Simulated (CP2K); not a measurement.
# AlCl3 (aluminium trichloride (monomer)): revPBE-D3(BJ)/TZV2P-MOLOPT-PBE-GTH (core potential), part 2 of 2

CP2K 2026.2. The steps go on from the part before.

### Step 3. The triplet at the same level

The input, job.inp:

```
&GLOBAL
  PROJECT job
  RUN_TYPE ENERGY
  PRINT_LEVEL MEDIUM
&END GLOBAL

&FORCE_EVAL
  METHOD Quickstep
  &DFT
    BASIS_SET_FILE_NAME BASIS_MOLOPT_UZH
    POTENTIAL_FILE_NAME POTENTIAL_UZH
    CHARGE 0
    MULTIPLICITY 3
    UKS T
    &QS
      METHOD GPW
      EPS_DEFAULT 1.0E-10
    &END QS
    &MGRID
      CUTOFF 400
      REL_CUTOFF 50
      NGRIDS 4
    &END MGRID
    &POISSON
      PERIODIC NONE
      POISSON_SOLVER MULTIPOLE
    &END POISSON
    &SCF
      SCF_GUESS ATOMIC
      EPS_SCF 1.0E-05
      MAX_SCF 40
      &OT ON
        MINIMIZER DIIS
        PRECONDITIONER FULL_ALL
      &END OT
      &OUTER_SCF
        EPS_SCF 1.0E-05
        MAX_SCF 2
      &END OUTER_SCF
    &END SCF
    &XC
      &XC_FUNCTIONAL
        &PBE
          PARAMETRIZATION REVPBE
        &END PBE
      &END XC_FUNCTIONAL
      &VDW_POTENTIAL
        POTENTIAL_TYPE PAIR_POTENTIAL
        &PAIR_POTENTIAL
          TYPE DFTD3(BJ)
          PARAMETER_FILE_NAME dftd3.dat
          REFERENCE_FUNCTIONAL revPBE
          R_CUTOFF 15
        &END PAIR_POTENTIAL
      &END VDW_POTENTIAL
    &END XC
    &PRINT
      &MOMENTS
        PERIODIC F
        REFERENCE COM
        MAX_MOMENT 1
      &END MOMENTS
      &MO_CUBES
        NLUMO 2
        NHOMO -1
        WRITE_CUBE F
      &END MO_CUBES
      &HIRSHFELD OFF
      &END HIRSHFELD
    &END PRINT
  &END DFT
  &SUBSYS
    &CELL
      ABC [angstrom] 9.9 9.3 10.3
      PERIODIC NONE
    &END CELL
    &COORD
      UNIT bohr
      Cl    -2.1449336    -0.2049219     3.2620641
      Al     0.0000189     0.0000000    -0.0000378
      Cl     3.2918273    -2.0863143    -0.3092159
      Cl    -1.1469126     2.2912551    -2.9528294
    &END COORD
    &TOPOLOGY
      &CENTER_COORDINATES
      &END CENTER_COORDINATES
    &END TOPOLOGY
    &KIND Cl
      BASIS_SET TZV2P-MOLOPT-PBE-GTH-q7
      POTENTIAL GTH-PBE-q7
    &END KIND
    &KIND Al
      BASIS_SET TZV2P-MOLOPT-PBE-GTH-q3
      POTENTIAL GTH-PBE-q3
    &END KIND
  &END SUBSYS
&END FORCE_EVAL
```

On the command line:

```
$ OMP_NUM_THREADS=1 cp2k.psmp job.inp > job.out
```

The log of the run:

```text
CP2K| version string:                                       CP2K version 2026.2
 CP2K| Input file name                                                   job.inp

 GLOBAL| Basis set file name                                    BASIS_MOLOPT_UZH
 GLOBAL| Potential file name                                       POTENTIAL_UZH
 GLOBAL| Coordinate file name                                      __STD_INPUT__
 GLOBAL| Method name                                                        CP2K
 GLOBAL| Project name                                                        job
 GLOBAL| Run type                                                         ENERGY
 GLOBAL| FFT library                                                       FFTW3
 GLOBAL| Diagonalization library                                       ScaLAPACK
 GLOBAL| Global print level                                               MEDIUM
 GLOBAL| Total number of message passing processes                             1
 GLOBAL| Number of threads for this process                                    1
 GLOBAL| CPU model name                                                  UNKNOWN

 CELL| Volume [angstrom^3]:                                           948.321000
 CELL| Vector a [angstrom]:       9.900     0.000     0.000   |a| =     9.900000
 CELL| Vector b [angstrom]:       0.000     9.300     0.000   |b| =     9.300000
 CELL| Vector c [angstrom]:       0.000     0.000    10.300   |c| =    10.300000
 CELL| Angle (b,c), alpha [degree]:                                    90.000000
 CELL| Angle (a,c), beta  [degree]:                                    90.000000
 CELL| Angle (a,b), gamma [degree]:                                    90.000000
 CELL| Numerically orthorhombic:                                             YES
 CELL| Periodicity                                                          NONE

 GENERATE|  Preliminary Number of Bonds generated:                             0
 GENERATE|  Achieved consistency in connectivity generation.

 PW_GRID| Information for grid number                                          1
 PW_GRID| Cutoff [a.u.]                                                     30.0
 PW_GRID| spherical cutoff:                                                   NO
 PW_GRID|   Bounds   1              0      49                Points:          50
 PW_GRID|   Bounds   2              0      49                Points:          50
 PW_GRID|   Bounds   3              0      49                Points:          50
 PW_GRID| Volume element (a.u.^3)  0.5120E-01     Volume (a.u.^3)      6399.5874
 PW_GRID| Grid span                                                    HALFSPACE

 DFT| Spin unrestricted (spin-polarized) Kohn-Sham calculation               UKS
 DFT| Multiplicity                                                             3
 DFT| Number of spin states                                                    2
 DFT| Charge                                                                   0
 DFT| Self-interaction correction (SIC)                                       NO
 DFT| Cutoffs: density                                              1.000000E-10
 DFT|          gradient                                             1.000000E-10
 DFT|          tau                                                  1.000000E-10
 DFT|          cutoff_smoothing_range                               0.000000E+00
 DFT| XC density smoothing                                                  NONE
 DFT| XC derivatives                                                          PW

 FUNCTIONAL| PBE:

 vdW POTENTIAL|                                                   Pair Potential
 vdW POTENTIAL|          DFT-D3 (Version 3.1)
 vdW POTENTIAL|          Potential Form: S. Grimme et al, JCP 132: 154104 (2010)
 vdW POTENTIAL|          BJ Damping: S. Grimme et al, JCC 32: 1456 (2011)
 vdW POTENTIAL|          Cutoff Radius [Bohr]:                             28.35
 vdW POTENTIAL|          s6 Scaling Factor:                               1.0000
 vdW POTENTIAL|          a1 Damping Factor:                               0.5238
 vdW POTENTIAL|          s8 Scaling Factor:                               2.3550
 vdW POTENTIAL|          a2 Damping Factor:                               3.5016
 vdW POTENTIAL|          Cutoff for CN calculation:                   0.1000E-05

 QS| Method:                                                                 GPW
 QS| Density plane wave grid type                        NON-SPHERICAL FULLSPACE
 QS| Number of grid levels:                                                    4
 QS| Density cutoff [a.u.]:                                                200.0
 QS| Multi grid cutoff [a.u.]: 1) grid level                               200.0
 QS|                           2) grid level                                66.7
 QS|                           3) grid level                                22.2
 QS|                           4) grid level                                 7.4
 QS| Grid level progression factor:                                          3.0
 QS| Relative density cutoff [a.u.]:                                        25.0
 QS| Interaction thresholds: eps_pgf_orb:                                1.0E-05
 QS|                         eps_filter_matrix:                          0.0E+00
 QS|                         eps_core_charge:                            1.0E-12
 QS|                         eps_rho_gspace:                             1.0E-10
 QS|                         eps_rho_rspace:                             1.0E-10
 QS|                         eps_gvg_rspace:                             1.0E-05
 QS|                         eps_ppl:                                    1.0E-02
[... 146 lines left out ...]
  Step     Update method      Time    Convergence         Total energy    Change
[... 1 line left out ...]
  Decoupling Energy:                                               0.0004260182
[... 1 line left out ...]
  Decoupling Energy:                                               0.0000702088
[... 1 line left out ...]
  Decoupling Energy:                                               0.0000787817
[... 1 line left out ...]
  Decoupling Energy:                                               0.0000263368
[... 1 line left out ...]
  Decoupling Energy:                                               0.0000360129
[... 1 line left out ...]
  Decoupling Energy:                                               0.0000308211
[... 1 line left out ...]
  Decoupling Energy:                                               0.0000328504
[... 1 line left out ...]
  Decoupling Energy:                                               0.0000331845
[... 1 line left out ...]
  Decoupling Energy:                                               0.0000327519
[... 1 line left out ...]
  Decoupling Energy:                                               0.0000333587
[... 1 line left out ...]
  Decoupling Energy:                                               0.0000333782
[... 1 line left out ...]
  Decoupling Energy:                                               0.0000328803
[... 1 line left out ...]
  Decoupling Energy:                                               0.0000331923
[... 1 line left out ...]
  Decoupling Energy:                                               0.0000329658
[... 1 line left out ...]
  Decoupling Energy:                                               0.0000328083
[... 1 line left out ...]
  Decoupling Energy:                                               0.0000328077
[... 1 line left out ...]
  Decoupling Energy:                                               0.0000328090
    17 OT DIIS     0.15E+00    1.8     0.00004237       -47.0344649930 -7.00E-06
  Decoupling Energy:                                               0.0000327859
    18 OT DIIS     0.15E+00    1.8     0.00002065       -47.0344699423 -4.95E-06
  Decoupling Energy:                                               0.0000328293
    19 OT DIIS     0.15E+00    1.8     0.00001487       -47.0344704818 -5.39E-07
  Decoupling Energy:                                               0.0000328664
    20 OT DIIS     0.15E+00    1.8     0.00000740       -47.0344708305 -3.49E-07

  *** SCF run converged in    20 steps ***

  Electronic density on regular grids:        -24.0000000000       -0.0000000000
  Core density on regular grids:               23.9999999974       -0.0000000026
  Total charge density on r-space grids:       -0.0000000026
  Total charge density g-space grids:          -0.0000000026

  Overlap energy of the core charge distribution:               0.00000000218360
  Self energy of the core charge distribution:               -106.74680334142359
  Core Hamiltonian energy:                                     24.58802591480613
  Hartree energy:                                              44.69529189873015
  Exchange-correlation energy:                                 -9.56090245076379
  Dispersion energy:                                           -0.01008285408208

  Total energy:                                               -47.03447083054957

  outer SCF iter =    1 RMS gradient =   0.74E-05 energy =        -47.0344708305
  outer SCF loop converged in   1 iterations or   20 steps

  Integrated spin density:                                          2.0000000000
  Integrated absolute spin density:                                 2.0453518701
  Ideal and single determinant S**2 :                    2.000000       2.006202

 !-----------------------------------------------------------------------------!
                     Mulliken Population Analysis

 #  Atom  Element  Kind  Atomic population (alpha,beta) Net charge  Spin moment
       1     Cl       1         3.689846     3.375517    -0.065363     0.314329
       2     Al       2         1.930438     0.875207     0.194355     1.055231
       3     Cl       1         3.689860     3.374234    -0.064094     0.315626
       4     Cl       1         3.689856     3.375042    -0.064898     0.314814
 # Total charge and spin       13.000000    11.000000     0.000000     2.000000

 !-----------------------------------------------------------------------------!

 ELECTRIC/MAGNETIC MOMENTS
  Reference Point [Bohr]              8.78069631      8.68476114      9.57746958
  Charges
    Electronic=    -24.00000000    Core=    24.00000000    Total=     0.00000000
  Dipoles are based on the traditional operator.
  Dipole moment [Debye]
    X=  0.9110998E-02 Y= -0.5326323E-02 Z= -0.7534749E-02  Total=      0.0129674

  Eigenvalues of the occupied subspace spin            1
 ---------------------------------------------
      -0.79525333     -0.78228632     -0.78225781     -0.43090894
      -0.37541587     -0.37541370     -0.34263986     -0.34260252
      -0.33970427     -0.32711786     -0.31976243     -0.31973548
      -0.09237955
 Fermi Energy [eV] :   -2.513775

  Eigenvalues of the occupied subspace spin            2
 ---------------------------------------------
      -0.77884443     -0.76591671     -0.76589568     -0.41614131
      -0.36322171     -0.36320519     -0.33001233     -0.31860955
      -0.31857279     -0.31436923     -0.31433639
 Fermi Energy [eV] :   -8.553528

  Using OT eigensolver for additional unoccupied orbitals spin            1
  Lowest Eigenvalues of the unoccupied subspace spin            1
 -----------------------------------------------------
 OT| Eigensolver reached convergence in 167 iterations
      -0.08125981      0.02455007

  Using OT eigensolver for additional unoccupied orbitals spin            2
  Lowest Eigenvalues of the unoccupied subspace spin            2
 -----------------------------------------------------
 OT| Eigensolver reached convergence in 265 iterations
      -0.29828483     -0.04405764

 HOMO - LUMO gap [eV] :    0.302584
 HOMO - LUMO gap [eV] :    0.436785

 ENERGY| Total FORCE_EVAL ( QS ) energy [hartree]            -47.034470830549573

 MEMORY| Estimated peak process memory [MiB]                                 989

 -------------------------------------------------------------------------------
 ----                             MULTIGRID INFO                            ----
 -------------------------------------------------------------------------------
 count for grid        1:           1959          cutoff [a.u.]          200.00
 count for grid        2:          10882          cutoff [a.u.]           66.67
 count for grid        3:           5291          cutoff [a.u.]           22.22
 count for grid        4:           3040          cutoff [a.u.]            7.41
 total gridlevel count  :          21172

 -------------------------------------------------------------------------------
 -                                                                             -
 -                                T I M I N G                                  -
 -                                                                             -
 -------------------------------------------------------------------------------
 SUBROUTINE                       CALLS  ASD         SELF TIME        TOTAL TIME
                                MAXIMUM       AVERAGE  MAXIMUM  AVERAGE  MAXIMUM
 CP2K                                 1  1.0    0.141    0.141   38.201   38.201
 qs_energies                          1  2.0    0.000    0.000   37.672   37.672
 scf_env_do_scf                       1  3.0    0.000    0.000   35.812   35.812
 scf_env_do_scf_inner_loop           20  4.0    0.002    0.002   34.165   34.165
 qs_ks_update_qs_env                 21  5.0    0.000    0.000   30.336   30.336
 rebuild_ks_matrix                   20  6.0    0.000    0.000   30.334   30.334
 qs_ks_build_kohn_sham_matrix        20  7.0    0.004    0.004   30.334   30.334
 qs_vxc_create                       20  8.0    0.001    0.001   24.891   24.891
 xc_vxc_pw_create                    20  9.0    0.415    0.415   24.891   24.891
 fft_wrap_pw1pw2                    671 10.4    0.013    0.013   20.806   20.806
 fft_wrap_pw1pw2_200                425 11.9    0.148    0.148   19.973   19.973
 xc_rho_set_and_dset_create          20 10.0    0.395    0.395   14.723   14.723
 xc_pw_derive                       240 11.0    0.003    0.003   12.777   12.777
 fft3d_s                            672 12.3   12.182   12.182   12.192   12.192
 xc_pw_divergence                    40 10.0    0.001    0.001    9.458    9.458
 -------------------------------------------------------------------------------

 -------------------------------------------------------------------------------
```

Wall time 39 s (1 thread of Arm Neoverse V2, shared host); peak memory 0.96 GiB.

### Step 4. Summary of results

This closing draws on all 2 parts.

At revPBE-D3(BJ)/TZV2P-MOLOPT-PBE-GTH (core potential):

| quantity | value |
| --- | --- |
| singlet: total energy | -47.24198 Eh |
| singlet: dipole moment | 0.01 D |
| singlet: HOMO energy | -7.87 eV |
| singlet: LUMO energy | -2.00 eV |
| singlet: HOMO–LUMO gap | 5.88 eV |
| singlet: dispersion energy | -26.47 kJ/mol |
| triplet: total energy | -47.03447 Eh |
| triplet: dipole moment | 0.01 D |
| triplet: HOMO energy (highest over α and β) | -2.51 eV |
| triplet: dispersion energy | -26.47 kJ/mol |
| triplet: ⟨S²⟩ | 2.006 |
| vertical energy of the triplet above the singlet | 5.647 eV |

In words: At this shape the triplet lies 5.65 eV (130 kcal/mol) above the singlet.
